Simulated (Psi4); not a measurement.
# BH3O3 (boric acid) at SVWN5/def2-SVPD

Aim: the vertical electron affinity of BH3O3 (boric acid) at SVWN5/def2-SVPD, from 2 runs. 

The results are computed with Psi4 1.11.

5 further runs of the same task are left out: 5 that didn't finish. Runs told in other sessions of the task aren't counted.

## (1) The molecule

The species is BH3O3 (7 atoms), meant as a singlet with charge 0. SMILES: `OB(O)O`. The shape is that of a PBE0-D4/def2-TZVP optimisation.

Bond lengths: O1–B2 1.366 Å, B2–O3 1.366 Å, B2–O4 1.366 Å, O1–H5 0.960 Å, O3–H6 0.960 Å, O4–H7 0.959 Å. Angles: O1–B2–O3 120.0°, O1–B2–O4 120.0°, O3–B2–O4 120.0°, B2–O1–H5 112.2°, B2–O3–H6 112.2°, B2–O4–H7 112.2°.

## (2) The energy at SVWN5/def2-SVPD

input.dat

```
memory 2200 mb

molecule {
  O     -1.329950    -0.251650     0.184550
  B      0.000000     0.000000    -0.000010
  O      0.430260     1.279290    -0.210830
  O      0.899670    -1.027640     0.026210
  H     -1.506600    -1.184610     0.322580
  H     -0.292710     1.910130    -0.207270
  H      1.799320    -0.725540    -0.115220
  symmetry c1
}

set {
  basis def2-SVPD
  puream true
  e_convergence 1e-09
  d_convergence 1e-08
  scf_type pk
  dft_radial_points 99
  dft_spherical_points 590
}

energy('scf', dft_functional={"name": "SVWN5", "x_functionals": {"LDA_X": {}}, "c_functionals": {"LDA_C_VWN": {}}})
```

Launch:

```sh
$ psi4 -n 1 input.dat output.dat
```

output.dat:

```text
[...]
  Running in c1 symmetry.
[...]
  Nuclear repulsion =  116.439590226249052
[...]
  Multiplicity = 1
[...]
  Nalpha       = 16
  Nbeta        = 16
[...]
    Number of basis functions: 113
[...]
   @RKS iter   1:  -249.95083029943430    5.45645e-03   1.01564e-02 ADIIS/DIIS
[...]
   @RKS iter  11:  -250.45014518853981    0.00000e+00   5.22598e-10 DIIS
[...]
    Orbital Energies [Eh]
    ---------------------
    Doubly Occupied:
       1A    -18.628712     2A    -18.628711     3A    -18.628637
       4A     -6.488080     5A     -0.955243     6A     -0.912455
       7A     -0.912451     8A     -0.528227     9A     -0.503590
      10A     -0.503584    11A     -0.376416    12A     -0.343430
      13A     -0.343427    14A     -0.326862    15A     -0.291369
      16A     -0.291366
[...]
  @RKS Final Energy:  -250.45014518853981
   => Energetics <=
    Nuclear Repulsion Energy =            116.4395902262490523
    One-Electron Energy =                -576.6066970313409001
    Two-Electron Energy =                 238.7902193032425373
    DFT Exchange-Correlation Energy =     -29.0732576866904786
    Empirical Dispersion Energy =           0.0000000000000000
    VV10 Nonlocal Energy =                  0.0000000000000000
    Total Energy =                       -250.4501451885398069
[...]
 Multipole Moments:
 ------------------------------------------------------------------------------------
     Multipole            Electronic (a.u.)      Nuclear  (a.u.)        Total (a.u.)
 ------------------------------------------------------------------------------------
 L = 1.  Multiply by 2.5417464519 to convert [e a0] to [Debye]
 Dipole X            :          0.0000220            0.0000186            0.0000406
 Dipole Y            :          0.0000059           -0.0000181           -0.0000123
 Dipole Z            :         -0.0000175            0.0001280            0.0001105
 Magnitude           :                                                    0.0001184
[...]
```

Wall time 18 s (1 thread of Intel Xeon Platinum 8259CL at 2.50GHz (Skylake/Cascade Lake), shared host); peak memory 0.84 GiB.

## (3) The doublet anion: energy and forces at USVWN5/def2-SVPD

job.py

```python
import psi4

psi4.set_memory(2200000000)
psi4.set_num_threads(1)
psi4.core.set_output_file('output.dat', False)

molecule = psi4.geometry("""
-1 2
O
B 1 1.366074
O 2 1.366072 1 119.99962
O 2 1.366066 3 120.00046 1 179.99798
H 1 0.959516 2 112.19657 4 0.00455
H 3 0.959509 2 112.19782 4 -179.99761
H 4 0.959498 2 112.19902 3 0.00501
symmetry c1
""")

options = {'basis': 'def2-SVPD', 'reference': 'uks', 'puream': True, 'e_convergence': 1e-09, 'd_convergence': 1e-08, 'scf_type': 'pk', 'dft_radial_points': 99, 'dft_spherical_points': 590, 'maxiter': 100}
psi4.set_options(options)

E, wfn = psi4.gradient("scf", dft_functional={"name": "SVWN5", "x_functionals": {"LDA_X": {}}, "c_functionals": {"LDA_C_VWN": {}}}, molecule=molecule, return_wfn=True)
psi4.oeprop(wfn, "DIPOLE", "QUADRUPOLE", "MULLIKEN_CHARGES", title="SCF")
print('gradient / Eh bohr^-1')
print(E.np.round(6))
print(f'energy = {wfn.energy():.10f} Eh')
for k, v in sorted(psi4.core.scalar_variables().items()):
    print(f'{k:45s} {v:18.10f}')
```

Launch:

```sh
$ python job.py
```

output.dat:

```text
[...]
  Running in c1 symmetry.
[...]
  Nuclear repulsion =  116.439586838403159
[...]
  Multiplicity = 2
[...]
  Nalpha       = 17
  Nbeta        = 16
[...]
    Number of basis functions: 113
[...]
   @UKS iter   1:  -249.53393425247066    4.22351e-01   1.16383e-02 DIIS/ADIIS
[...]
   @UKS iter  14:  -250.42639535486501   -2.10321e-12   4.30183e-09 DIIS
[...]
   @S^2 Observed:                7.502920231E-01
[...]
    Orbital Energies [Eh]
    ---------------------
    Alpha Occupied:
       1A    -18.462010     2A    -18.462010     3A    -18.461936
       4A     -6.322232     5A     -0.788554     6A     -0.745847
       7A     -0.745843     8A     -0.362324     9A     -0.337806
      10A     -0.337800    11A     -0.211610    12A     -0.179754
      13A     -0.179751    14A     -0.162795    15A     -0.126767
      16A     -0.126765    17A      0.081156
    Alpha Virtual:
      18A      0.128786    19A      0.128786    20A      0.176082
      21A      0.192593    22A      0.196344    23A      0.196344
      24A      0.203884    25A      0.224002    26A      0.238598
[...]
  @UKS Final Energy:  -250.42639535486501
   => Energetics <=
    Nuclear Repulsion Energy =            116.4395868384031587
    One-Electron Energy =                -581.8791577650205227
    Two-Electron Energy =                 244.1956156633160049
    DFT Exchange-Correlation Energy =     -29.1824400915636417
    Empirical Dispersion Energy =           0.0000000000000000
    VV10 Nonlocal Energy =                  0.0000000000000000
    Total Energy =                       -250.4263953548650079
  UHF NO Occupations:
  HONO-2 :   15  A 1.9999688
  HONO-1 :   16  A 1.9999688
[...]
  -Total Gradient:
     Atom            X                  Y                   Z
    ------   -----------------  -----------------  -----------------
       1       -0.000000447883     0.021630072613    -0.006216876496
       2        0.000002696086     0.000004662528     0.000003095117
       3        0.000000204020    -0.016198953721    -0.015640359094
       4       -0.000000318898    -0.005445908603     0.021862893954
       5       -0.000000407075    -0.021118178074     0.007828287987
       6       -0.000001139254     0.017343118874     0.014379326365
       7       -0.000000583252     0.003782683857    -0.022220132244
[...]
 Multipole Moments:
 ------------------------------------------------------------------------------------
     Multipole            Electronic (a.u.)      Nuclear  (a.u.)        Total (a.u.)
 ------------------------------------------------------------------------------------
 L = 1.  Multiply by 2.5417464519 to convert [e a0] to [Debye]
 Dipole X            :         -0.0001459            0.0001259           -0.0000200
 Dipole Y            :         -0.0000263            0.0000334            0.0000071
 Dipole Z            :          0.0000171           -0.0000028            0.0000142
 Magnitude           :                                                    0.0000255
 L = 2.  Multiply by 1.3450342976 to convert [e a0^2] to [Debye ang]
 Quadrupole XX       :        -30.6579537            0.0000001          -30.6579537
 Quadrupole XY       :          0.0017315           -0.0017245            0.0000070
[...]
  Mulliken Charges: (a.u.)
   Center  Symbol    Alpha    Beta     Spin     Total
       1     O     2.79216  4.17680 -1.38464  1.03104
       2     B     7.00261  2.22275  4.77986 -4.22535
       3     O     2.79212  4.17680 -1.38468  1.03108
       4     O     2.79210  4.17679 -1.38469  1.03112
       5     H     0.54033  0.41562  0.12472  0.04405
       6     H     0.54034  0.41562  0.12472  0.04404
       7     H     0.54035  0.41563  0.12472  0.04402
   Total alpha = 17.00000, Total beta = 16.00000, Total charge = -1.00000
```

Standard output:

```text
gradient / Eh bohr^-1
[[-0.0000e+00  2.1630e-02 -6.2170e-03]
 [ 3.0000e-06  5.0000e-06  3.0000e-06]
 [ 0.0000e+00 -1.6199e-02 -1.5640e-02]
 [-0.0000e+00 -5.4460e-03  2.1863e-02]
 [-0.0000e+00 -2.1118e-02  7.8280e-03]
 [-1.0000e-06  1.7343e-02  1.4379e-02]
 [-1.0000e-06  3.7830e-03 -2.2220e-02]]
energy = -250.4263953549 Eh
CURRENT ENERGY                                   -250.4263953549
CURRENT REFERENCE ENERGY                         -250.4263953549
DD SOLVATION ENERGY                                 0.0000000000
DFT FUNCTIONAL TOTAL ENERGY                      -250.4263953549
DFT TOTAL ENERGY                                 -250.4263953549
DFT VV10 ENERGY                                     0.0000000000
DFT XC ENERGY                                     -29.1824400916
GRID ELECTRONS ALPHA                               17.0000004579
GRID ELECTRONS BETA                                16.0000000314
GRID ELECTRONS TOTAL                               33.0000004892
NUCLEAR REPULSION ENERGY                          116.4395868384
ONE-ELECTRON ENERGY                              -581.8791577650
PCM POLARIZATION ENERGY                             0.0000000000
PE ENERGY                                           0.0000000000
SCF ITERATION ENERGY                             -250.4263953549
SCF ITERATIONS                                     14.0000000000
SCF TOTAL ENERGY                                 -250.4263953549
TWO-ELECTRON ENERGY                               244.1956156633
XC GRID RADIAL POINTS                              99.0000000000
XC GRID SPHERICAL POINTS                          590.0000000000
XC GRID TOTAL POINTS                           392973.0000000000
```

It took 44 s on 1 thread of Intel Xeon Platinum 8259CL at 2.50GHz (Skylake/Cascade Lake), shared host; peak memory 0.84 GiB.

## (4) Outcome

At SVWN5/def2-SVPD:

| quantity | value |
| --- | --- |
| singlet BH3O3: total energy | -250.45015 Eh |
| singlet BH3O3: dipole moment | 0.00 D |
| singlet BH3O3: HOMO energy | -7.93 eV |
| singlet BH3O3: LUMO energy | -0.82 eV |
| singlet BH3O3: HOMO–LUMO gap | 7.11 eV |
| doublet anion: total energy | -250.42640 Eh |
| doublet anion: HOMO energy (highest over α and β) | 2.21 eV |
| doublet anion: LUMO energy (lowest over α and β) | 2.59 eV |
| doublet anion: ⟨S²⟩ | 0.750 |
| doublet anion: largest force on an atom | 1.159 eV/Å |
| vertical electron affinity (to the doublet anion) | -0.646 eV |

The anion lies 0.65 eV (62.4 kJ/mol) above the neutral: the electron isn't bound at this level, and such a value depends on the basis. Mulliken charges (doublet anion) run from -4.23 on B2 to +1.03 on O4; in a basis this large or diffuse they mean little. The HOMO (doublet anion) lies at positive energy, 2.21 eV, from the functional's self-interaction, a short basis or an electron that isn't bound; only total energies against the neutral tell.
